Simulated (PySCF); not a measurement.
# NaSb (triplet): basis, grid and Hamiltonian

The method stays; parts of the set-up, such as the basis or the Hamiltonian, are changed.

Method: each script names its method and basis; program: PySCF 2.14.0.

6 further runs of the same task are left out: 2 for a known fault of the program, 4 that didn't finish.

## 1. The starting structure

NaSb (triplet): 2 atoms, charge 0, spin multiplicity 3.

No contacts short enough for the rule that draws bonds.

## 2. The run that the others are compared with

Contents of input.py:

```python
from pyscf import gto, scf
from pyscf.geomopt.geometric_solver import optimize

mol = gto.M(
    atom='Na 0 0 0; Sb 0 0 3.087',
    basis='crenbl',
    ecp={'Na': 'crenbl', 'Sb': 'crenbl'},
    charge=0,
    spin=2,
    symmetry=True,
    verbose=4,
)
mf = scf.UHF(mol)
mf.kernel()
mol_eq = optimize(mf, maxsteps=30)
print('optimised geometry (angstrom)')
print(mol_eq.tostring('raw'))
print('orbital energies (hartree):', [e[max(0, n-3):n+3].round(4) for e, n in zip(mf.mo_energy, mol.nelec)])
```

Command:

```
> python input.py
```

The log of this run is left out.

It gives: at the starting geometry E(SCF) = -128.074005 Eh, 15 cycles, ⟨S²⟩ = 2.360, optimised bond 3.158 Å in 5 steps; the optimisation lowers the energy by 0.002 eV.

⟨S²⟩ = 2.36 against 2.00 for a pure state: the determinant is spin-contaminated. The triplet is typed in the script; nothing here shows that it is the ground state.

## 3. Cartesian functions on

Edit 1 changes Cartesian functions: off → on.

input.py, as its differences from that of step 2:

```diff
@@ -10,2 +10,3 @@
     symmetry=True,
+    cart=True,
     verbose=4,
```

Command:

```
> python input.py
```

What it wrote:

```text
[lines on the frontier levels of each cycle are left out]
WARN: This version does not support symmetry Coov for cartesian GTO basis. Its subgroup C2v is used

PySCF version 2.14.0

[INPUT] verbose = 4
[INPUT] num. atoms = 2
[INPUT] num. electrons = 24
[INPUT] charge = 0
[INPUT] spin (= nelec alpha-beta = 2S) = 2
[INPUT] symmetry True subgroup None
[INPUT] Mole.unit = angstrom
[INPUT] Cartesian GTO integrals (6d 10f)
[INPUT] Symbol           X                Y                Z      unit          X                Y                Z       unit  Magmom
[INPUT]  1 Na     0.000000000000   0.000000000000   0.000000000000 AA    0.000000000000   0.000000000000   0.000000000000 Bohr   0.0
[INPUT]  2 Sb     0.000000000000   0.000000000000   3.087000000000 AA    0.000000000000   0.000000000000   5.833584546532 Bohr   0.0

nuclear repulsion = 23.1418605358601
point group symmetry = Coov, use subgroup C2v
symmetry origin: [0.         0.         4.79859374]
symmetry axis x: [1. 0. 0.]
symmetry axis y: [0. 1. 0.]
symmetry axis z: [0. 0. 1.]
num. orbitals of irrep A1 = 28
num. orbitals of irrep A2 = 4
num. orbitals of irrep B1 = 11
num. orbitals of irrep B2 = 11
number of shells = 20
number of NR pGTOs = 54
number of NR cGTOs = 54
basis = crenbl
ecp = {'Na': 'crenbl', 'Sb': 'crenbl'}

******** <class 'pyscf.scf.uhf_symm.SymAdaptedUHF'> ********
method = SymAdaptedUHF
initial guess = minao
damping factor = 0
level_shift factor = 0
DIIS = <class 'pyscf.scf.diis.CDIIS'>
diis_start_cycle = 1
diis_space = 8
diis_damp = 0
SCF conv_tol = 1e-09
SCF conv_tol_grad = None
SCF max_cycles = 50
direct_scf = True
direct_scf_tol = 1e-13
number electrons alpha = 13  beta = 11
Freeze 0 electrons in irreps []
    24 free electrons in irreps A1 A2 B1 B2
Set gradient conv threshold to 3.16228e-05
init E= -117.544433773581

cycle= 1 E= -127.752413657998  delta_E= -10.2  |g|= 1.01  |ddm|= 3.07
cycle= 2 E= -128.026660498702  delta_E= -0.274  |g|= 0.421  |ddm|= 3.49
cycle= 3 E= -128.072547931574  delta_E= -0.0459  |g|= 0.018  |ddm|= 1.23
cycle= 4 E= -128.073315285217  delta_E= -0.000767  |g|= 0.0092  |ddm|= 0.131
cycle= 5 E= -128.073865006741  delta_E= -0.00055  |g|= 0.00805  |ddm|= 0.0524
cycle= 6 E= -128.074351815364  delta_E= -0.000487  |g|= 0.00758  |ddm|= 0.0602
cycle= 7 E= -128.075856323354  delta_E= -0.0015  |g|= 0.00533  |ddm|= 0.26
cycle= 8 E= -128.076336795594  delta_E= -0.00048  |g|= 0.00264  |ddm|= 0.18
cycle= 9 E= -128.076453059572  delta_E= -0.000116  |g|= 0.00122  |ddm|= 0.122
cycle= 10 E= -128.076449047108  delta_E= 4.01e-06  |g|= 0.000911  |ddm|= 0.0178
cycle= 11 E= -128.076456467582  delta_E= -7.42e-06  |g|= 0.000794  |ddm|= 0.0633
cycle= 12 E= -128.076462232842  delta_E= -5.77e-06  |g|= 0.000196  |ddm|= 0.0294
cycle= 13 E= -128.076462752624  delta_E= -5.2e-07  |g|= 1.89e-05  |ddm|= 0.00672
cycle= 14 E= -128.07646275594  delta_E= -3.32e-09  |g|= 5.92e-06  |ddm|= 0.000776
cycle= 15 E= -128.076462756208  delta_E= -2.68e-10  |g|= 1.19e-06  |ddm|= 0.000173
Extra cycle  E= -128.076462756211  delta_E= -3.18e-12  |g|= 6.14e-07  |ddm|= 8.85e-06
converged SCF energy = -128.076462756211  <S^2> = 2.3663029  2S+1 = 3.2349979
Create scanner for <class 'pyscf.grad.uhf.Gradients'>
Create scanner for <class 'pyscf.scf.uhf_symm.SymAdaptedUHF'>
input.py

Current date and time:

#|     Arguments passed to driver run_optimizer():      |#
logIni                    <dir>
maxiter                   30
----------------------------------------------------------
Custom engine selected.
Bonds will be generated from interatomic distances less than 1.20 times sum of covalent radii
Creating artificial bond to isolated atom: 1-2
Creating artificial bond to isolated atom: 2-1
6 internal coordinates being used (instead of 6 Cartesians)
Internal coordinate system (atoms numbered from 1):
Distance 1-2
Translation-X 1-2
Translation-Y 1-2
Translation-Z 1-2
Rotation-A 1-2
Rotation-B 1-2
Rotation-C 1-2
> ===== Optimization Info: ====
> Job type: Energy minimization
> Maximum number of optimization cycles: 30
> Initial / maximum trust radius (Angstrom): 0.100 / 0.300
> Convergence Criteria:
> Will converge when all 5 criteria are reached:
>  |Delta-E| < 1.00e-06
>  RMS-Grad  < 3.00e-04
>  Max-Grad  < 4.50e-04
>  RMS-Disp  < 1.20e-03
>  Max-Disp  < 1.80e-03
> === End Optimization Info ===

Geometry optimization cycle 1
Cartesian coordinates (Angstrom)
 Atom        New coordinates             dX        dY        dZ
  Na   0.000000   0.000000   0.000000    0.000000  0.000000  0.000000
  Sb   0.000000   0.000000   3.087000    0.000000  0.000000  0.000000

WARN: This version does not support symmetry Coov for cartesian GTO basis. Its subgroup C2v is used

WARN: Mole.unit (angstrom) is changed to Bohr

WARN: This version does not support symmetry Coov for cartesian GTO basis. Its subgroup C2v is used

New geometry
   1 Na     0.000000000000   0.000000000000   0.000000000000 AA    0.000000000000   0.000000000000   0.000000000000 Bohr
   2 Sb     0.000000000000   0.000000000000   3.087000000000 AA    0.000000000000   0.000000000000   5.833584546532 Bohr

******** <class 'pyscf.scf.hf.SymAdaptedUHF_Scanner'> ********
method = SymAdaptedUHF_Scanner
initial guess = minao
damping factor = 0
level_shift factor = 0
DIIS = <class 'pyscf.scf.diis.CDIIS'>
diis_start_cycle = 1
diis_space = 8
diis_damp = 0
SCF conv_tol = 1e-09
SCF conv_tol_grad = None
SCF max_cycles = 50
direct_scf = True
direct_scf_tol = 1e-13
number electrons alpha = 13  beta = 11
Freeze 0 electrons in irreps []
    24 free electrons in irreps A1 A2 B1 B2
Set gradient conv threshold to 3.16228e-05
init E= -128.076462756211
cycle= 1 E= -128.076462756212  delta_E= -1.25e-12  |g|= 3.72e-07  |ddm|= 4.02e-06
Extra cycle  E= -128.076462756213  delta_E= -5.12e-13  |g|= 2.47e-07  |ddm|= 2.15e-06
converged SCF energy = -128.076462756213  <S^2> = 2.3663051  2S+1 = 3.2349993

******** <class 'pyscf.grad.rhf.Gradients_Scanner'> for <class 'pyscf.scf.hf.SymAdaptedUHF_Scanner'> ********
unit = Eh/Bohr

WARN: This version does not support symmetry Coov for cartesian GTO basis. Its subgroup C2v is used

--------------- SymAdaptedUHF_Scanner gradients ---------------
         x                y                z
0 Na     0.0000000000     0.0000000000     0.0015029009
1 Sb     0.0000000000     0.0000000000    -0.0015029009
----------------------------------------------
cycle 1: E = -128.076462756  dE = -128.076  norm(grad) = 0.00212542
Step    0 : Gradient = 1.503e-03/1.503e-03 (rms/max) Energy = -128.0764627562
Hessian Eigenvalues: 5.00000e-02 5.00000e-02 5.00000e-02 ... 5.00000e-02 5.00000e-02 1.00000e-01

Geometry optimization cycle 2
Cartesian coordinates (Angstrom)
 Atom        New coordinates             dX        dY        dZ
  Na   0.000000   0.000000  -0.003977    0.000000  0.000000 -0.003977
  Sb   0.000000   0.000000   3.090977    0.000000  0.000000  0.003977

WARN: This version does not support symmetry Coov for cartesian GTO basis. Its subgroup C2v is used

WARN: This version does not support symmetry Coov for cartesian GTO basis. Its subgroup C2v is used

New geometry
   1 Na     0.000000000000   0.000000000000  -0.003976504461 AA    0.000000000000   0.000000000000  -0.007514504364 Bohr
   2 Sb     0.000000000000   0.000000000000   3.090976504462 AA    0.000000000000   0.000000000000   5.841099050898 Bohr

******** <class 'pyscf.scf.hf.SymAdaptedUHF_Scanner'> ********
method = SymAdaptedUHF_Scanner
initial guess = minao
damping factor = 0
level_shift factor = 0
DIIS = <class 'pyscf.scf.diis.CDIIS'>
diis_start_cycle = 1
diis_space = 8
diis_damp = 0
SCF conv_tol = 1e-09
SCF conv_tol_grad = None
SCF max_cycles = 50
direct_scf = True
direct_scf_tol = 1e-13
number electrons alpha = 13  beta = 11
Freeze 0 electrons in irreps []
    24 free electrons in irreps A1 A2 B1 B2
Set gradient conv threshold to 3.16228e-05
init E= -128.07627558566
cycle= 1 E= -128.076483229444  delta_E= -0.000208  |g|= 0.000304  |ddm|= 0.00736
cycle= 2 E= -128.076483445253  delta_E= -2.16e-07  |g|= 0.00017  |ddm|= 0.00233
cycle= 3 E= -128.076483573014  delta_E= -1.28e-07  |g|= 0.000139  |ddm|= 0.00133
cycle= 4 E= -128.076483770154  delta_E= -1.97e-07  |g|= 9.42e-05  |ddm|= 0.00263
cycle= 5 E= -128.076483933434  delta_E= -1.63e-07  |g|= 2.84e-05  |ddm|= 0.00458
cycle= 6 E= -128.076483942343  delta_E= -8.91e-09  |g|= 1.07e-05  |ddm|= 0.00103
cycle= 7 E= -128.076483943014  delta_E= -6.7e-10  |g|= 3.26e-06  |ddm|= 0.000263
Extra cycle  E= -128.076483943035  delta_E= -2.13e-11  |g|= 1.84e-06  |ddm|= 2.87e-05
converged SCF energy = -128.076483943035  <S^2> = 2.3728991  2S+1 = 3.2390734

******** <class 'pyscf.grad.rhf.Gradients_Scanner'> for <class 'pyscf.scf.hf.SymAdaptedUHF_Scanner'> ********
unit = Eh/Bohr

WARN: This version does not support symmetry Coov for cartesian GTO basis. Its subgroup C2v is used

--------------- SymAdaptedUHF_Scanner gradients ---------------
         x                y                z
0 Na     0.0000000000     0.0000000000     0.0013175324
1 Sb     0.0000000000     0.0000000000    -0.0013175324
----------------------------------------------
cycle 2: E = -128.076483943  dE = -2.11868e-05  norm(grad) = 0.00186327
Step    1 : Displace = 3.977e-03/3.977e-03 (rms/max) Trust = 1.000e-01 (=) Grad = 1.318e-03/1.318e-03 (rms/max) E (change) = -128.0764839430 (-2.119e-05) Quality = 1.876
Hessian Eigenvalues: 1.23340e-02 5.00000e-02 5.00000e-02 ... 5.00000e-02 5.00000e-02 5.00000e-02

Geometry optimization cycle 3
Cartesian coordinates (Angstrom)
 Atom        New coordinates             dX        dY        dZ
  Na   0.000000   0.000000  -0.032240    0.000000  0.000000 -0.028264
  Sb   0.000000   0.000000   3.119240    0.000000  0.000000  0.028264

WARN: This version does not support symmetry Coov for cartesian GTO basis. Its subgroup C2v is used

WARN: This version does not support symmetry Coov for cartesian GTO basis. Its subgroup C2v is used

New geometry
   1 Na     0.000000000000   0.000000000000  -0.032240073586 AA    0.000000000000   0.000000000000  -0.060924909314 Bohr
   2 Sb     0.000000000000   0.000000000000   3.119240073597 AA    0.000000000000   0.000000000000   5.894509455866 Bohr

******** <class 'pyscf.scf.hf.SymAdaptedUHF_Scanner'> ********
method = SymAdaptedUHF_Scanner
initial guess = minao
damping factor = 0
level_shift factor = 0
DIIS = <class 'pyscf.scf.diis.CDIIS'>
diis_start_cycle = 1
diis_space = 8
diis_damp = 0
SCF conv_tol = 1e-09
SCF conv_tol_grad = None
SCF max_cycles = 50
direct_scf = True
direct_scf_tol = 1e-13
number electrons alpha = 13  beta = 11
Freeze 0 electrons in irreps []
    24 free electrons in irreps A1 A2 B1 B2
Set gradient conv threshold to 3.16228e-05
init E= -128.075144596627
cycle= 1 E= -128.076526214334  delta_E= -0.00138  |g|= 0.00214  |ddm|= 0.0503
cycle= 2 E= -128.076537263523  delta_E= -1.1e-05  |g|= 0.00121  |ddm|= 0.0162
cycle= 3 E= -128.076543852217  delta_E= -6.59e-06  |g|= 0.000989  |ddm|= 0.00934
cycle= 4 E= -128.076554201956  delta_E= -1.03e-05  |g|= 0.000648  |ddm|= 0.0194
cycle= 5 E= -128.076561617106  delta_E= -7.42e-06  |g|= 0.000167  |ddm|= 0.0312
cycle= 6 E= -128.076561877725  delta_E= -2.61e-07  |g|= 5.86e-05  |ddm|= 0.00562
cycle= 7 E= -128.076561894179  delta_E= -1.65e-08  |g|= 1.81e-05  |ddm|= 0.0013
cycle= 8 E= -128.076561895194  delta_E= -1.01e-09  |g|= 4.68e-06  |ddm|= 0.000192
cycle= 9 E= -128.076561895247  delta_E= -5.28e-11  |g|= 8.19e-07  |ddm|= 0.000142
Extra cycle  E= -128.076561895248  delta_E= -1.68e-12  |g|= 4.78e-07  |ddm|= 5.64e-06
converged SCF energy = -128.076561895248  <S^2> = 2.4194338  2S+1 = 3.2676804

******** <class 'pyscf.grad.rhf.Gradients_Scanner'> for <class 'pyscf.scf.hf.SymAdaptedUHF_Scanner'> ********
unit = Eh/Bohr

WARN: This version does not support symmetry Coov for cartesian GTO basis. Its subgroup C2v is used

--------------- SymAdaptedUHF_Scanner gradients ---------------
         x                y                z
0 Na     0.0000000000     0.0000000000     0.0001958911
1 Sb     0.0000000000     0.0000000000    -0.0001958911
----------------------------------------------
cycle 3: E = -128.076561895  dE = -7.79522e-05  norm(grad) = 0.000277032
Step    2 : Displace = 2.826e-02/2.826e-02 (rms/max) Trust = 1.414e-01 (+) Grad = 1.959e-04/1.959e-04 (rms/max) E (change) = -128.0765618952 (-7.795e-05) Quality = 1.108
Hessian Eigenvalues: 1.05002e-02 5.00000e-02 5.00000e-02 ... 5.00000e-02 5.00000e-02 5.00000e-02

Geometry optimization cycle 4
Cartesian coordinates (Angstrom)
 Atom        New coordinates             dX        dY        dZ
  Na   0.000000   0.000000  -0.037176    0.000000  0.000000 -0.004936
  Sb   0.000000   0.000000   3.124176    0.000000  0.000000  0.004936

WARN: This version does not support symmetry Coov for cartesian GTO basis. Its subgroup C2v is used

WARN: This version does not support symmetry Coov for cartesian GTO basis. Its subgroup C2v is used

New geometry
   1 Na     0.000000000000   0.000000000000  -0.037176216370 AA    0.000000000000   0.000000000000  -0.070252867286 Bohr
   2 Sb     0.000000000000   0.000000000000   3.124176216382 AA    0.000000000000   0.000000000000   5.903837413842 Bohr

******** <class 'pyscf.scf.hf.SymAdaptedUHF_Scanner'> ********
method = SymAdaptedUHF_Scanner
initial guess = minao
damping factor = 0
level_shift factor = 0
DIIS = <class 'pyscf.scf.diis.CDIIS'>
diis_start_cycle = 1
diis_space = 8
diis_damp = 0
SCF conv_tol = 1e-09
SCF conv_tol_grad = None
SCF max_cycles = 50
direct_scf = True
direct_scf_tol = 1e-13
number electrons alpha = 13  beta = 11
Freeze 0 electrons in irreps []
    24 free electrons in irreps A1 A2 B1 B2
Set gradient conv threshold to 3.16228e-05
init E= -128.076319100594
cycle= 1 E= -128.076562967863  delta_E= -0.000244  |g|= 0.000363  |ddm|= 0.00828
cycle= 2 E= -128.076563300445  delta_E= -3.33e-07  |g|= 0.000208  |ddm|= 0.00282
cycle= 3 E= -128.076563500134  delta_E= -2e-07  |g|= 0.00017  |ddm|= 0.00166
cycle= 4 E= -128.076563810498  delta_E= -3.1e-07  |g|= 0.000106  |ddm|= 0.00352
cycle= 5 E= -128.076564001319  delta_E= -1.91e-07  |g|= 2.67e-05  |ddm|= 0.00506
cycle= 6 E= -128.076564007522  delta_E= -6.2e-09  |g|= 9.99e-06  |ddm|= 0.000843
cycle= 7 E= -128.076564007992  delta_E= -4.69e-10  |g|= 3.26e-06  |ddm|= 0.000204
Extra cycle  E= -128.076564008013  delta_E= -2.17e-11  |g|= 1.86e-06  |ddm|= 2.69e-05
converged SCF energy = -128.076564008013  <S^2> = 2.4274432  2S+1 = 3.2725789

******** <class 'pyscf.grad.rhf.Gradients_Scanner'> for <class 'pyscf.scf.hf.SymAdaptedUHF_Scanner'> ********
unit = Eh/Bohr

WARN: This version does not support symmetry Coov for cartesian GTO basis. Its subgroup C2v is used

--------------- SymAdaptedUHF_Scanner gradients ---------------
         x                y                z
0 Na     0.0000000000     0.0000000000     0.0000317072
1 Sb     0.0000000000     0.0000000000    -0.0000317072
----------------------------------------------
cycle 4: E = -128.076564008  dE = -2.11276e-06  norm(grad) = 4.48408e-05
Step    3 : Displace = 4.936e-03/4.936e-03 (rms/max) Trust = 2.000e-01 (+) Grad = 3.171e-05/3.171e-05 (rms/max) E (change) = -128.0765640080 (-2.113e-06) Quality = 1.156
Hessian Eigenvalues: 8.80063e-03 5.00000e-02 5.00000e-02 ... 5.00000e-02 5.00000e-02 5.00000e-02

Geometry optimization cycle 5
Cartesian coordinates (Angstrom)
 Atom        New coordinates             dX        dY        dZ
  Na   0.000000   0.000000  -0.038129    0.000000  0.000000 -0.000953
  Sb   0.000000   0.000000   3.125129    0.000000  0.000000  0.000953

WARN: This version does not support symmetry Coov for cartesian GTO basis. Its subgroup C2v is used

WARN: This version does not support symmetry Coov for cartesian GTO basis. Its subgroup C2v is used

New geometry
   1 Na     0.000000000000   0.000000000000  -0.038129486115 AA    0.000000000000   0.000000000000  -0.072054286028 Bohr
   2 Sb     0.000000000000   0.000000000000   3.125129486129 AA    0.000000000000   0.000000000000   5.905638832587 Bohr

******** <class 'pyscf.scf.hf.SymAdaptedUHF_Scanner'> ********
method = SymAdaptedUHF_Scanner
initial guess = minao
damping factor = 0
level_shift factor = 0
DIIS = <class 'pyscf.scf.diis.CDIIS'>
diis_start_cycle = 1
diis_space = 8
diis_damp = 0
SCF conv_tol = 1e-09
SCF conv_tol_grad = None
SCF max_cycles = 50
direct_scf = True
direct_scf_tol = 1e-13
number electrons alpha = 13  beta = 11
Freeze 0 electrons in irreps []
    24 free electrons in irreps A1 A2 B1 B2
Set gradient conv threshold to 3.16228e-05
init E= -128.076516919505
cycle= 1 E= -128.076564028557  delta_E= -4.71e-05  |g|= 6.97e-05  |ddm|= 0.00159
cycle= 2 E= -128.076564040974  delta_E= -1.24e-08  |g|= 4.01e-05  |ddm|= 0.00054
cycle= 3 E= -128.076564048446  delta_E= -7.47e-09  |g|= 3.27e-05  |ddm|= 0.000321
cycle= 4 E= -128.07656406009  delta_E= -1.16e-08  |g|= 2.03e-05  |ddm|= 0.000685
cycle= 5 E= -128.076564067046  delta_E= -6.96e-09  |g|= 4.91e-06  |ddm|= 0.000973
cycle= 6 E= -128.076564067252  delta_E= -2.06e-10  |g|= 1.79e-06  |ddm|= 0.000156
Extra cycle  E= -128.076564067259  delta_E= -7.62e-12  |g|= 1.03e-06  |ddm|= 1.31e-05
converged SCF energy = -128.076564067259  <S^2> = 2.4289794  2S+1 = 3.2735176

******** <class 'pyscf.grad.rhf.Gradients_Scanner'> for <class 'pyscf.scf.hf.SymAdaptedUHF_Scanner'> ********
unit = Eh/Bohr

WARN: This version does not support symmetry Coov for cartesian GTO basis. Its subgroup C2v is used

--------------- SymAdaptedUHF_Scanner gradients ---------------
         x                y                z
0 Na     0.0000000000     0.0000000000     0.0000008437
1 Sb     0.0000000000     0.0000000000    -0.0000008437
----------------------------------------------
cycle 5: E = -128.076564067  dE = -5.9246e-08  norm(grad) = 1.1932e-06
Step    4 : Displace = 9.533e-04/9.533e-04 (rms/max) Trust = 2.828e-01 (+) Grad = 8.437e-07/8.437e-07 (rms/max) E (change) = -128.0765640673 (-5.925e-08) Quality = 1.037
Hessian Eigenvalues: 8.80063e-03 5.00000e-02 5.00000e-02 ... 5.00000e-02 5.00000e-02 5.00000e-02
Converged! =D

    #| If this code has benefited your research, please support us by citing: |#
    #| Wang, L.-P.; Song, C.C. (2016) "Geometry optimization made simple with |#
    #| translation and rotation coordinates", J. Chem, Phys. 144, 214108.     |#
    #|                                     |#
optimised geometry (angstrom)
Na          0.00000000        0.00000000       -0.03812949
Sb          0.00000000        0.00000000        3.12512949
orbital energies (hartree): [array([-0.2989, -0.2989, -0.2904,  0.0169,  0.1551,  0.3466]), array([-1.5281, -0.4964, -0.1913,  0.0157,  0.0601,  0.0601])]
```

Run time: 4.6 s. Hardware: 1 thread, shared host.

Result: at the starting geometry E(SCF) = -128.076463 Eh (-0.0669 eV from the base), 15 cycles, ⟨S²⟩ = 2.366, optimised bond 3.163 Å in 5 steps; the optimisation lowers the energy by 0.003 eV.

⟨S²⟩ = 2.37 against 2.00 for a pure state: the determinant is spin-contaminated.

Relaxation path:

```
step  energy from step 1 (hartree)
   1                      0.000000
   2                     -0.000021
   3                     -0.000099
   4                     -0.000101
   5                     -0.000101
```

[end of part 1 of 3]
